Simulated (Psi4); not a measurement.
**GeF2 (SMILES [F][Ge][F]): TPSS/cc-pVDZ (Coulomb fitting set, sweep point 1)**

Aim: the vertical electron affinity of GeF2 at TPSS/cc-pVDZ (Coulomb fitting set, sweep point 1), from 2 runs. 

The calculation is run with Psi4 1.11.

2 further runs of the same task are left out: 2 for a known fault of the program.

**1. Starting point**

GeF2: 3 atoms, total charge 0, spin state singlet. As SMILES, `[F][Ge][F]`. The shape is that of a PBE0-D4/def2-TZVP optimisation.

Bond lengths: F1–Ge2 1.745 Å, Ge2–F3 1.745 Å. Angles: F1–Ge2–F3 97.2°.

**2. A single-point energy at TPSS/cc-pVDZ (Coulomb fitting set, sweep point 1)**

Input file job.inp:

```
memory 1.6 GB

molecule mol {
  0 1
  F     -0.675900    -1.101800    -0.497500
  Ge     0.637500    -0.295200     0.320200
  F      0.027600     1.332100     0.164100
  units angstrom
  symmetry c1
}

set globals {
  reference rks
  puream true
  scf_type df
  dft_radial_points 99
  dft_spherical_points 590
  df_basis_scf def2-universal-jfit
}

E, wfn = energy('tpss/cc-pVDZ', return_wfn=True)
print_variables()
```

Run with:

```sh
$ psi4 -n 1 job.inp job.out
```

job.out:

```text
[...]
  Running in c1 symmetry.
[...]
  Nuclear repulsion =  191.062717603408373
[...]
  Multiplicity = 1
[...]
  Nalpha       = 25
  Nbeta        = 25
[...]
    Number of basis functions: 55
[...]
   @DF-RKS iter   1: -2276.30767259762524   -3.26439e+00   1.74694e-02 DIIS/ADIIS
[...]
   @DF-RKS iter   7: -2276.72303568702637   -1.33096e-07   7.92629e-07 DIIS
[...]
    Orbital Energies [Eh]
    ---------------------
    Doubly Occupied:
       1A   -397.798894     2A    -49.375071     3A    -43.914366
       4A    -43.914163     5A    -43.912668     6A    -24.405606
       7A    -24.405571     8A     -6.096583     9A     -4.286465
      10A     -4.283515    11A     -4.279229    12A     -1.172052
      13A     -1.165403    14A     -1.155437    15A     -1.152181
      16A     -1.149372    17A     -1.077698    18A     -1.048438
      19A     -0.493706    20A     -0.393106    21A     -0.366455
      22A     -0.363978    23A     -0.339028    24A     -0.325275
      25A     -0.273962
[...]
  @DF-RKS Final Energy: -2276.72303568702637
   => Energetics <=
    Nuclear Repulsion Energy =            191.0627176034083732
    One-Electron Energy =               -3553.4505752223849413
    Two-Electron Energy =                1185.6260842704948573
    DFT Exchange-Correlation Energy =     -99.9612623385449268
    Empirical Dispersion Energy =           0.0000000000000000
    VV10 Nonlocal Energy =                  0.0000000000000000
    Total Energy =                      -2276.7230356870263677
[...]
 Multipole Moments:
 ------------------------------------------------------------------------------------
     Multipole            Electronic (a.u.)      Nuclear  (a.u.)        Total (a.u.)
 ------------------------------------------------------------------------------------
 L = 1.  Multiply by 2.5417464519 to convert [e a0] to [Debye]
 Dipole X            :          2.8489231           -2.0857990            0.7631241
 Dipole Y            :         -1.0904875            0.7983941           -0.2920933
 Dipole Z            :          0.0000000            0.0000000            0.0000000
 Magnitude           :                                                    0.8171150
[...]
```

Wall time 8.7 s (1 thread of Intel Xeon Platinum 8488C (Sapphire Rapids), shared host); peak memory 0.87 GiB.

**3. The doublet anion, same level**

Input file input.dat:

```
memory 1.6 GB

molecule molecule1 {
  -1 2
  F     -0.675900    -1.101800    -0.497500
  Ge     0.637500    -0.295200     0.320200
  F      0.027600     1.332100     0.164100
  symmetry c1
}

set globals {
  reference            uks
  puream               true
  scf_type             df
  dft_radial_points    99
  dft_spherical_points 590
  df_basis_scf         def2-universal-jfit
  maxiter              150
}

E, wfn = energy('tpss/cc-pVDZ', return_wfn=True)
```

Run with:

```sh
$ psi4 -i input.dat -o output.dat -n 1
```

output.dat:

```text
[...]
  Running in c1 symmetry.
[...]
  Nuclear repulsion =  191.062717603408373
[...]
  Multiplicity = 2
[...]
  Nalpha       = 26
  Nbeta        = 25
[...]
    Number of basis functions: 55
[...]
   @DF-UKS iter   1: -2276.10866281595918   -3.06538e+00   1.89469e-02 ADIIS/DIIS
[...]
   @DF-UKS iter   8: -2276.71895710578974   -1.99930e-08   6.51536e-07 DIIS
[...]
   @S^2 Observed:                7.531499735E-01
[...]
    Orbital Energies [Eh]
    ---------------------
    Alpha Occupied:
       1A   -397.493982     2A    -49.071553     3A    -43.611140
       4A    -43.610199     5A    -43.609968     6A    -24.141064
       7A    -24.141055     8A     -5.793217     9A     -3.982832
      10A     -3.978824    11A     -3.977502    12A     -0.882265
      13A     -0.867857    14A     -0.850526    15A     -0.850387
      16A     -0.847444    17A     -0.810881    18A     -0.783240
      19A     -0.232085    20A     -0.137947    21A     -0.115320
      22A     -0.111916    23A     -0.087164    24A     -0.074843
      25A     -0.016479    26A      0.122240
    Alpha Virtual:
[...]
  @DF-UKS Final Energy: -2276.71895710578974
   => Energetics <=
    Nuclear Repulsion Energy =            191.0627176034083732
    One-Electron Energy =               -3567.5876394624851855
    Two-Electron Energy =                1200.0703461192238137
    DFT Exchange-Correlation Energy =    -100.2643813659367424
    Empirical Dispersion Energy =           0.0000000000000000
    VV10 Nonlocal Energy =                  0.0000000000000000
    Total Energy =                      -2276.7189571057897410
[...]
 Multipole Moments:
 ------------------------------------------------------------------------------------
     Multipole            Electronic (a.u.)      Nuclear  (a.u.)        Total (a.u.)
 ------------------------------------------------------------------------------------
 L = 1.  Multiply by 2.5417464519 to convert [e a0] to [Debye]
 Dipole X            :          2.2107970           -2.0857990            0.1249980
 Dipole Y            :         -0.8463389            0.7983941           -0.0479447
 Dipole Z            :          0.0000000            0.0000000            0.0000000
 Magnitude           :                                                    0.1338776
[...]
```

Run time: 13 s. Hardware: 1 thread of Intel Xeon Platinum 8488C (Sapphire Rapids), shared host; peak memory 0.87 GiB.

**4. Results**

Level: TPSS/cc-pVDZ (Coulomb fitting set, sweep point 1).

| quantity | value |
| --- | --- |
| singlet GeF2: total energy | -2276.72304 Eh |
| singlet GeF2: dipole moment | 2.08 D |
| singlet GeF2: HOMO energy | -7.45 eV |
| singlet GeF2: LUMO energy | -3.09 eV |
| singlet GeF2: HOMO–LUMO gap | 4.36 eV |
| doublet anion: total energy | -2276.71896 Eh |
| doublet anion: HOMO energy (highest over α and β) | 3.33 eV |
| doublet anion: LUMO energy (lowest over α and β) | 4.65 eV |
| doublet anion: ⟨S²⟩ | 0.753 |
| vertical electron affinity (to the doublet anion) | -0.111 eV |

The anion lies 0.11 eV (2.6 kcal/mol) above the neutral: the electron isn't bound at this level, and such a value depends on the basis. Without diffuse functions anions come out too high. The HOMO (doublet anion) lies at positive energy, 3.33 eV, as semi-local functionals often give for anions; only total energies tell whether the electron is bound.
